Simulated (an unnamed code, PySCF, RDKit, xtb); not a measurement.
**CH2FGe+: from the formula to a structure**

Only the formula CH2FGe+ is given (charge +1). Aim: find the structure of lowest free energy at 298.15 K, then its properties.

Plan: many cheap relaxations first (GFN2-xTB), then density-functional screening, relaxation at PBE0-D3(BJ)/def2-SVP, vibrations and a final energy. The numbers are computed, not measured.

7 further runs of the same task are left out: 7 set aside as unsound or not needed.

## 1. Candidates

All bonding patterns within simple valence rules are listed by program: one Lewis structure each, at most two rings and one unusual centre or charged pair. O–O, O–halogen and N–halogen bonds and N–N–N chains are not drawn. That gives 4 candidates.

```csv
label,SMILES,spin
c056,[CH2]=[Ge+][F],singlet
c184,F[C+]=[GeH2],singlet
c755,F[CH]=[GeH+],singlet
c975,[CH+]=[GeH][F],singlet
```

Candidates are built by distance geometry, with a force field where one applies, in up to four conformers (letters a to d). 16 starts with atoms placed at random are added, to find patterns that the rules miss.

## 2. Cheap relaxation of all starts

All 20 starts are relaxed the same way. One of them, c306 (atoms placed at random), in full:

start.xyz reads:

```xyz
5
c306
C     -0.282640     0.304580    -0.928020
F     -1.438640     0.593400     0.538570
Ge    -0.694060    -0.948530     0.742710
H     -0.658530     0.683850     1.081740
H      0.706050    -0.768210    -0.540270
```

The run is started by

```
xtb start.xyz --gfn 2 --opt --chrg 1
```

Output, cut to the lines that bear on the results:

```text
* xtb version 6.7.1
[...]
          :  # basis functions                  20          :
[...]
          :  # electrons                        16          :
[...]
          :  Hamiltonian                  GFN2-xTB          :
[...]
          :  net charge                          1          :
          :  unpaired electrons                  0          :
[...]
   *** convergence criteria satisfied after 20 iterations ***
[...]
   *** GEOMETRY OPTIMIZATION CONVERGED AFTER 28 ITERATIONS ***
[...]
   *** convergence criteria satisfied after 3 iterations ***
[...]
         ::                     SUMMARY                     ::
         :::::::::::::::::::::::::::::::::::::::::::::::::::::
         :: total energy              -9.214534668337 Eh    ::
         :: gradient norm              0.001597534579 Eh/a0 ::
         :: HOMO-LUMO gap              0.023024971733 eV    ::
         ::.................................................::
         :: SCC energy                -9.258178617760 Eh    ::
         :: -> isotropic ES            0.081862809486 Eh    ::
         :: -> anisotropic ES         -0.008583505365 Eh    ::
         :: -> anisotropic XC          0.004391862777 Eh    ::
         :: -> dispersion             -0.001495317539 Eh    ::
         :: repulsion energy           0.043643949424 Eh    ::
         :: add. restraining           0.000000000000 Eh    ::
         :: total charge               1.000000000000 e     ::
         :::::::::::::::::::::::::::::::::::::::::::::::::::::
[...]
         8        1.2191           -0.6084215             -16.5560 (HOMO)
         9        0.7809           -0.6075753             -16.5330 (LUMO)
[...]
     #   Z          covCN         q      C6AA      α(0)
     1   6 C        1.820    -0.043    32.321     9.186
     2   9 F        1.046    -0.246    11.709     4.043
     3  32 Ge       1.202     0.564   266.427    34.821
     4   1 H        0.739     0.498     0.348     0.932
     5   1 H        0.925     0.226     0.975     1.544
[...]
     #   Z sym  total        # sym  WBO       # sym  WBO       # sym  WBO
 ---------------------------------------------------------------------------
     1   6 C    2.206 --     3 Ge   1.318     5 H    0.884
     2   9 F    1.193 --     4 H    0.740     3 Ge   0.449
     3  32 Ge   1.840 --     1 C    1.318     2 F    0.449
     4   1 H    0.750 --     2 F    0.740
     5   1 H    0.949 --     1 C    0.884
 ---------------------------------------------------------------------------
[...]
molecular dipole:
                 x           y           z       tot (Debye)
 q only:       -1.437      -0.445       0.751
   full:       -1.760      -0.847       0.943       5.514
molecular quadrupole (traceless):
[...]
          | TOTAL ENERGY               -9.214534668337 Eh   |
          | GRADIENT NORM               0.001597534579 Eh/α |
          | HOMO-LUMO GAP               0.023024971733 eV   |
           -------------------------------------------------
[...]
```

## 3. The minima found

20 of the 20 relaxations converged; 14 ended on a minimum already found. 6 distinct structures remain:

```csv
label,start,SMILES after,spin,energy (kcal/mol),note
c857,random and drawn,[CH2]1[F][Ge]1 ‡,singlet,0.0,
c600,random and drawn,[CH2][Ge][F] ‡,singlet,26.0,
c618,random,[FH][CH][Ge] ‡,singlet,70.8,
c245,random,[CH][Ge].[FH] ‡,singlet,75.9,fell apart
c501,random,[CH][F].[GeH] ‡,singlet,93.8,fell apart
c184a,drawn,F[C+]=[GeH2],singlet,102.0,
```

‡ marks the bonded skeleton alone, with all bonds drawn single: no Lewis structure was assigned that passes a check against the bond lengths.

## 4. Screening with a density functional

A choice of the minima (the low ones first, few conformers of a pattern, up to a cap) and the lowest that fell apart get a single point at r2SCAN-D4/def2-SVP on the tight-binding geometry, and one at HF/STO-3G for comparison. The lowest singlets are also tried as triplets at the same geometry (label ending in t). The first, c857:

input.yaml reads:

```yaml
crystal:
  periodic: [false, false, false]
  atoms:
    - symbol: C
      position_ang: [-0.023367, -0.150600, -0.699282]
    - symbol: F
      position_ang: [-0.090275, -0.432623, 0.753164]
    - symbol: Ge
      position_ang: [0.952179, 1.308058, 0.265962]
    - symbol: H
      position_ang: [0.483619, -1.012071, -1.160768]
    - symbol: H
      position_ang: [-1.063876, -0.054133, -1.046456]
basis:
  gaussian: {orbitals: def2-SVP}
hamiltonian: {xc: r2scan, dispersion: d4}
total_charge: 1
scf: {lower_state_search: "off"}
```

The run is started by

```
dft run input.yaml --threads 1 --pin off --max-ram 2610MiB --events-out events.jsonl --progress --plain --runs-dir runs
```

Output, cut to the lines that bear on the results:

```text
Warning: RAYON_NUM_THREADS=1 ignored (pool sized by the plan → 1); use --threads N
Functional definition: r2SCAN
  name "r2SCAN"
[...]
773 factors; their error is unknown
[...]
mean field -60283.02471923 eV, -2215.3602971298 hartree, gradient 4.1e-6 eV, S^2 0.000000; 0 other end points of the search recorded, 0 dependent functions left out
reference -60283.02472728 eV, -2215.3602974257 hartree; 24, 24 occupied and 46, 46 virtual orbitals, 773 factors
Total energy: -60283.03790182 eV, -2215.3607815813 hartree
Checks for a lower state left out: stability, starts, cluster_reference, orbital_swaps, neighbouring_geometries, increment
```

It took 2.4 s on 1 thread of AMD EPYC (Zen 3), shared host.

Relative energies in kcal/mol, each column from its lowest structure that stays in one piece:

```
label            SMILES     spin  GFN2-xTB  HF/STO-3G  r2SCAN-D4/def2-SVP
 c857  [CH2]1[F][Ge]1 ‡  singlet       0.0        0.0                 0.0
 c600    [CH2][Ge][F] ‡  singlet      26.0       54.9                25.7
c600t    [CH2][Ge][F] ‡  triplet         –          –                44.5
c857t  [CH2]1[F][Ge]1 ‡  triplet         –          –                57.0
 c618    [FH][CH][Ge] ‡  singlet      70.8       72.8                66.6
c184a      F[C+]=[GeH2]  singlet     102.0       59.9                70.1
 c245   [CH][Ge].[FH] ‡  singlet      75.9      110.6                77.8
c618t    [FH][CH][Ge] ‡  triplet         –          –                83.6
```

‡ marks the bonded skeleton alone, with all bonds drawn single: no Lewis structure was assigned that passes a check against the bond lengths.

## 5. Relaxing the best candidates

3 candidates are relaxed at PBE0-D3(BJ)/def2-SVP (chosen among the lowest in one piece, with other spins of them). The first, c857:

input.yaml, as its differences from that of step 4:

```diff
@@ -1 +1,4 @@
+basis:
+  gaussian:
+    orbitals: def2-SVP
 crystal:
@@ -13,6 +16,9 @@
       position_ang: [-1.063876, -0.054133, -1.046456]
-basis:
-  gaussian: {orbitals: def2-SVP}
-hamiltonian: {xc: r2scan, dispersion: d4}
 total_charge: 1
-scf: {lower_state_search: "off"}
+hamiltonian:
+  xc: {name: PBE0}
+  dispersion: d3bj
+scf:
+  lower_state_search: off
+relax:
+  f_tol: 0.003
```

The run is started by

```
dft run input.yaml --threads 1 --pin off --max-ram 2610MiB --events-out events.jsonl --progress --plain --runs-dir runs
```

Output, cut to the lines that bear on the results:

```text
Warning: RAYON_NUM_THREADS=1 ignored (pool sized by the plan → 1); use --threads N
[...]
Functional definition: PBE0
  name "PBE0"
[...]
747 factors; integrals over basis functions are off by at most 4.1e-4 eV
[...]
mean field -60274.10436127 eV, -2215.0324800213 hartree, gradient 7.4e-6 eV, S^2 0.000000; 0 other end points of the search recorded, 0 dependent functions left out
[...]
reference -60274.10438154 eV, -2215.0324807664 hartree; 24, 24 occupied and 46, 46 virtual orbitals, 747 factors
relax step   1: F+E_penalty+E_count = -60274.16674954 eV  Δ(F+E_penalty+E_count) = +0.000e0 eV  max|allowed force component| = 5.176e-1 eV/Å  Δτ_max = 0.0000 Å  (14 SCF iters, accepted)
[...]
relax step   6: F+E_penalty+E_count = -60274.19138533 eV  Δ(F+E_penalty+E_count) = -2.288e-5 eV  max|allowed force component| = 8.800e-3 eV/Å  Δτ_max = 0.0009 Å  (13 SCF iters, accepted)
[...]
relax step   7: F+E_penalty+E_count = -60274.19140203 eV  Δ(F+E_penalty+E_count) = -1.669e-5 eV  max|allowed force component| = 1.795e-3 eV/Å  Δτ_max = 0.0015 Å  (13 SCF iters, accepted)
Total energy: -60274.19142218 eV, -2215.0356794509 hartree
Atom 0 at    -0.031491    -0.166784    -0.676020 Å, force     0.001036     0.001204     0.001795 eV/Å
Atom 1 at    -0.092071    -0.436946     0.765118 Å, force    -0.000231    -0.000329     0.000104 eV/Å
Atom 2 at     0.935143     1.284604     0.236038 Å, force    -0.000005     0.000079    -0.000353 eV/Å
Atom 3 at     0.503355    -0.994278    -1.164036 Å, force     0.000001    -0.000725    -0.000819 eV/Å
Atom 4 at    -1.056656    -0.027965    -1.048480 Å, force    -0.000801    -0.000229    -0.000727 eV/Å
Dipole moment:     0.088175     0.191552    -0.411451 e Å
Checks for a lower state left out: stability, starts, cluster_reference, orbital_swaps, neighbouring_geometries, increment
```

Wall time 27 s (1 thread of AMD EPYC (Zen 3), shared host).

Energy change by step (eV): 0.0000, -0.0222, -0.0242, -0.0235, -0.0246, -0.0246, -0.0247.

After the run. Bond lengths: C1–F2 1.467 Å, C1–Ge3 1.968 Å, C1–H4 1.100 Å, C1–H5 1.100 Å. Angles: F2–C1–Ge3 72.6°, F2–C1–H4 108.5°, F2–C1–H5 108.5°, Ge3–C1–H4 121.5°, Ge3–C1–H5 121.5°, H4–C1–H5 113.5°.

## 6. After refinement

```
label     spin  r2SCAN-D4/def2-SVP (kcal/mol)  PBE0-D3(BJ)/def2-SVP, relaxed (kcal/mol)     time
 c857  singlet                            0.0                                       0.0     27 s
c600t  triplet                           44.5                                      21.7  2.7 min
 c600  singlet                           25.7                                      25.1     30 s
```

c857: Bond lengths: C1–F2 1.467 Å, C1–Ge3 1.968 Å, C1–H4 1.100 Å, C1–H5 1.100 Å. Angles: F2–C1–Ge3 72.6°, F2–C1–H4 108.5°, F2–C1–H5 108.5°, Ge3–C1–H4 121.5°, Ge3–C1–H5 121.5°, H4–C1–H5 113.5°.

c600t: Bond lengths: C1–Ge3 1.926 Å, F2–Ge3 1.699 Å, C1–H4 1.101 Å, C1–H5 1.096 Å. Angles: C1–Ge3–F2 112.5°, Ge3–C1–H4 115.7°, Ge3–C1–H5 120.5°, H4–C1–H5 123.7°.

c600: Bond lengths: C1–Ge3 1.900 Å, F2–Ge3 1.693 Å, C1–H4 1.108 Å, C1–H5 1.108 Å. Angles: C1–Ge3–F2 120.4°, Ge3–C1–H4 115.4°, Ge3–C1–H5 115.4°, H4–C1–H5 111.8°.

## 7. Are they minima? Harmonic frequencies

The lowest few in one piece go on as finalists. Harmonic vibrations at PBE0-D3(BJ)/def2-SVP test each finalist and give the zero-point energy and the thermal terms. The first, c857:

input.yaml reads:

```yaml
crystal:
  periodic: [false, false, false]
  atoms:
    - {symbol: C, position_ang: [-0.031491, -0.166784, -0.676020]}
    - {symbol: F, position_ang: [-0.092071, -0.436946, 0.765118]}
    - {symbol: Ge, position_ang: [0.935143, 1.284604, 0.236038]}
    - {symbol: H, position_ang: [0.503355, -0.994278, -1.164036]}
    - {symbol: H, position_ang: [-1.056656, -0.027965, -1.048480]}
basis:
  gaussian: {orbitals: def2-SVP}
total_charge: 1
hamiltonian: {xc: pbe0, dispersion: d3bj}
scf: {lower_state_search: off}
phonons: {}
```

The run is started by

```
dft run input.yaml --threads 1 --pin off --max-ram 2610MiB --events-out events.jsonl --progress --plain --runs-dir runs
```

Output, cut to the lines that bear on the results:

```text
Warning: RAYON_NUM_THREADS=1 ignored (pool sized by the plan → 1); use --threads N
Functional definition: PBE0
  name "PBE0"
[...]
749 factors; integrals over basis functions are off by at most 3.8e-4 eV
[...]
mean field -60274.12883872 eV, -2215.0333795511 hartree, gradient 6.1e-6 eV, S^2 0.000000; 0 other end points of the search recorded, 0 dependent functions left out
[...]
reference -60274.12885885 eV, -2215.0333802910 hartree; 24, 24 occupied and 46, 46 virtual orbitals, 749 factors
[...]
749 factors; integrals over basis functions are off by at most 3.9e-4 eV
mean field -60274.12868918 eV, -2215.0333740555 hartree, gradient 2.5e-6 eV, S^2 0.000000; 0 other end points of the search recorded, 0 dependent functions left out
[...]
reference -60274.12870931 eV, -2215.0333747954 hartree; 24, 24 occupied and 46, 46 virtual orbitals, 749 factors
[...]
749 factors; integrals over basis functions are off by at most 3.8e-4 eV
[...]
reference -60274.12883723 eV, -2215.0333794963 hartree; 24, 24 occupied and 46, 46 virtual orbitals, 749 factors
Total energy: -60274.19143021 eV, -2215.0356797460 hartree
Atom 0 at    -0.031491    -0.166784    -0.676020 Å, force     0.001064     0.001222     0.001812 eV/Å
Atom 1 at    -0.092071    -0.436946     0.765118 Å, force    -0.000225    -0.000321     0.000097 eV/Å
Atom 2 at     0.935143     1.284604     0.236038 Å, force    -0.000026     0.000047    -0.000365 eV/Å
Atom 3 at     0.503355    -0.994278    -1.164036 Å, force    -0.000006    -0.000718    -0.000813 eV/Å
Atom 4 at    -1.056656    -0.027965    -1.048480 Å, force    -0.000806    -0.000229    -0.000730 eV/Å
Dipole moment:     0.088175     0.191552    -0.411451 e Å
Vibrations: 270.90 594.98 611.48 862.78 1127.86 1179.72 1401.48 3116.75 3225.51 cm⁻¹, zero-point energy 0.768173 eV
Checks for a lower state left out: stability, starts, cluster_reference, orbital_swaps, neighbouring_geometries, increment
```

It took 97 s on 1 thread of AMD EPYC (Zen 3), shared host.

## 8. Thermal terms of the finalists

At 298.15 K and 1 atm, ideal gas, rigid rotor and harmonic oscillator:

| label | SMILES | spin | point group | lowest mode (cm⁻¹) | zero-point (kcal/mol) | G − E (kcal/mol) |
| --- | --- | --- | --- | --- | --- | --- |
| c857 | [CH2]1[F][Ge]1 ‡ | singlet | Cs | 271 | 17.7 | 0.9 |
| c600t | [CH2][Ge][F] ‡ | triplet | Cs | 179 | 15.6 | -2.3 |
| c600 | [CH2]=[Ge+][F] | singlet | Cs | 123 | 15.7 | -1.6 |

‡ marks the bonded skeleton alone, with all bonds drawn single: no Lewis structure was assigned that passes a check against the bond lengths.

## 9. Energies at the top level

Single points at CCSD(T)/def2-TZVPP on the refined geometries decide the order.

c857, CCSD(T)/def2-TZVPP:

input.yaml, as its differences from that of step 7:

```diff
@@ -9,6 +9,7 @@
 basis:
-  gaussian: {orbitals: def2-SVP}
+  gaussian:
+    orbitals: def2-TZVPP
 total_charge: 1
-hamiltonian: {xc: pbe0, dispersion: d3bj}
-scf: {lower_state_search: off}
-phonons: {}
+correlation:
+  method: ccsd_t
+  frozen_orbitals: {Ge: 9, H: 0, F: 1, C: 1}
```

The run is started by

```
dft run input.yaml --threads 1 --pin off --max-ram 2610MiB --events-out events.jsonl --progress --plain --runs-dir runs
```

Output, cut to the lines that bear on the results:

```text
Warning: RAYON_NUM_THREADS=1 ignored (pool sized by the plan → 1); use --threads N
Functional definition: HF
  name "HF"
[...]
877 factors; integrals over basis functions are off by at most 8.0e-4 eV
[...]
mean field -60234.46470299 eV, -2213.5757494481 hartree, gradient 1.4e-6 eV, S^2 0.000000; 0 other end points of the search recorded, 0 dependent functions left out
11 core orbitals not correlated: weight in the atoms' cores, before any rotation towards them, 1.000 or more for the frozen orbitals, at most 0.000 for the correlated occupied ones
reference -60234.46470299 eV, -2213.5757494481 hartree; 13, 13 occupied and 114, 114 virtual orbitals, 877 factors
second order -16.82490267 eV of doubles, -0.00000000 eV of singles
cycle   1  -16.61064244 eV  change    2.1e-1 eV  update   1.1e-1
[...]
cycle  10  -17.21060226 eV  change   -1.7e-5 eV  update   2.8e-5
perturbative correction -0.64238719 eV, -0.0236072938 hartree
Total energy: -60252.31769244 eV, -2214.2318347093 hartree
```

It took 74 s on 1 thread of AMD EPYC (Zen 3), shared host; peak memory 0.8 GiB.

## 10. c600t at CCSD(T)/def2-TZVPP

input.yaml reads:

```yaml
crystal:
  periodic: [false, false, false]
  atoms:
    - {symbol: C, position_ang: [0.755221, -0.084384, 0.493001]}
    - {symbol: F, position_ang: [-1.251087, -0.532430, -1.715202]}
    - {symbol: Ge, position_ang: [-1.026036, -0.593347, -0.032226]}
    - {symbol: H, position_ang: [1.435494, 0.189165, -0.327785]}
    - {symbol: H, position_ang: [1.043589, -0.077414, 1.550622]}
basis:
  gaussian:
    orbitals: def2-TZVPP
magnetization:
  spin_polarized: true
  initial_magnetization: 2
scf:
  omitted_lower_state_checks: [cluster_reference]
correlation:
  method: ccsd_t
  frozen_orbitals: {Ge: 9, H: 0, F: 1, C: 1}
total_charge: 1
```

The run is started by

```
dft run input.yaml --threads 1 --pin off --max-ram 2610MiB --events-out events.jsonl --progress --plain --runs-dir runs
```

Output, cut to the lines that bear on the results:

```text
Warning: RAYON_NUM_THREADS=1 ignored (pool sized by the plan → 1); use --threads N
Functional definition: HF
  name "HF"
[...]
872 factors; integrals over basis functions are off by at most 1.1e-3 eV
[...]
mean field -60234.48050126 eV, -2213.5763300238 hartree, gradient 3.0e-6 eV, S^2 2.030568; 0 other end points of the search recorded, 0 dependent functions left out
11 core orbitals not correlated: weight in the atoms' cores, before any rotation towards them, 1.000 or more for the frozen orbitals, at most 0.000 for the correlated occupied ones
reference -60234.48050126 eV, -2213.5763300238 hartree; 14, 12 occupied and 113, 115 virtual orbitals, 872 factors
second order -15.96158198 eV of doubles, -0.00000000 eV of singles
cycle   1  -15.78891380 eV  change    1.7e-1 eV  update   1.1e-1
[...]
cycle  13  -16.37777490 eV  change    1.2e-5 eV  update   7.5e-6
perturbative correction -0.59031951 eV, -0.0216938417 hartree
Total energy: -60251.44859567 eV, -2214.1998959921 hartree
Checks for a lower state left out: cluster_reference
```

It took 5.2 min on 1 thread of AMD EPYC (Zen 3), shared host; peak memory 1.9 GiB.

For c600 the log finds that unrestricted Hartree-Fock orbitals lie lower, a sign to watch the closed-shell reference there.

## 11. Putting it together

Energies in kcal/mol from c857; G adds the thermal terms to the CCSD(T)/def2-TZVPP energy. The columns left of the relaxed level are at the tight-binding geometries.

| label | SMILES | spin | r2SCAN-D4/def2-SVP | PBE0-D3(BJ)/def2-SVP | HF/def2-TZVPP | MP2/def2-TZVPP | CCSD(T)/def2-TZVPP | G | share at equilibrium | T1 |
| --- | --- | --- | --- | --- | --- | --- | --- | --- | --- | --- |
| c857 | [CH2]1[F][Ge]1 ‡ | singlet | 0.0 | 0.0 | 0.0 | 0.0 | 0.0 | 0.0 | 100.0 % | 0.015 |
| c600 | [CH2]=[Ge+][F] | singlet | 25.7 | 25.1 | 19.3 | 21.4 | 15.8 | 13.3 | < 0.1 % | 0.030 |
| c600t | [CH2][Ge][F] ‡ | triplet | 44.5 | 21.7 | -0.4 | 19.5 | 20.0 | 16.9 | < 0.1 % | 0.019 |

‡ marks the bonded skeleton alone, with all bonds drawn single: no Lewis structure was assigned that passes a check against the bond lengths.

Lowest found: c857, `[CH2]1[F][Ge]1` ‡, a singlet of point group Cs. Bond lengths: C1–F2 1.467 Å, C1–Ge3 1.968 Å, C1–H4 1.100 Å, C1–H5 1.100 Å. Angles: F2–C1–Ge3 72.6°, F2–C1–H4 108.5°, F2–C1–H5 108.5°, Ge3–C1–H4 121.5°, Ge3–C1–H5 121.5°, H4–C1–H5 113.5°.

```xyz
5

C    -0.0315   -0.1668   -0.6760
F    -0.0921   -0.4369    0.7651
Ge    0.9351    1.2846    0.2360
H     0.5034   -0.9943   -1.1640
H    -1.0567   -0.0280   -1.0485
```

‡ marks the bonded skeleton alone, with all bonds drawn single: no Lewis structure was assigned that passes a check against the bond lengths.

## 12. Density, orbitals and dipole (PBE0/def2-TZVPD)

input.yaml reads:

```yaml
crystal:
  periodic: [false, false, false]
  atoms:
    - {symbol: C, position_ang: [-0.031491, -0.166784, -0.676020]}
    - {symbol: F, position_ang: [-0.092071, -0.436946, 0.765118]}
    - {symbol: Ge, position_ang: [0.935143, 1.284604, 0.236038]}
    - {symbol: H, position_ang: [0.503355, -0.994278, -1.164036]}
    - {symbol: H, position_ang: [-1.056656, -0.027965, -1.048480]}
basis:
  gaussian: {orbitals: def2-TZVPD}
hamiltonian: {xc: pbe0}
output: {forces: true, orbitals: {seedname: orbitals}}
total_charge: 1
```

The run is started by

```
dft run input.yaml --threads 1 --pin off --max-ram 2610MiB --events-out events.jsonl --progress --plain --runs-dir runs
```

Output, cut to the lines that bear on the results:

```text
Warning: RAYON_NUM_THREADS=1 ignored (pool sized by the plan → 1); use --threads N
Functional definition: PBE0
  name "PBE0"
[...]
899 factors; their error is unknown
[...]
mean field -60285.84228093 eV, -2215.4638406125 hartree, gradient 7.5e-5 eV, S^2 0.000000; 0 other end points of the search recorded, 0 dependent functions left out
[...]
reference -60285.84230910 eV, -2215.4638416480 hartree; 24, 24 occupied and 125, 125 virtual orbitals, 899 factors
Total energy: -60285.84230910 eV, -2215.4638416480 hartree
Atom 0 at    -0.031491    -0.166784    -0.676020 Å, force    -0.073226    -0.067542    -0.425897 eV/Å
Atom 1 at    -0.092071    -0.436946     0.765118 Å, force    -0.002266    -0.018929     0.128115 eV/Å
Atom 2 at     0.935143     1.284604     0.236038 Å, force    -0.077048    -0.118576    -0.048177 eV/Å
Atom 3 at     0.503355    -0.994278    -1.164036 Å, force    -0.156807     0.246899     0.190230 eV/Å
Atom 4 at    -1.056656    -0.027965    -1.048480 Å, force     0.309347    -0.041852     0.155729 eV/Å
Dipole moment:     0.079169     0.174518    -0.390581 e Å
```

Wall time 10 s (1 thread of AMD EPYC (Zen 3), shared host).

[end of part 1 of 2]
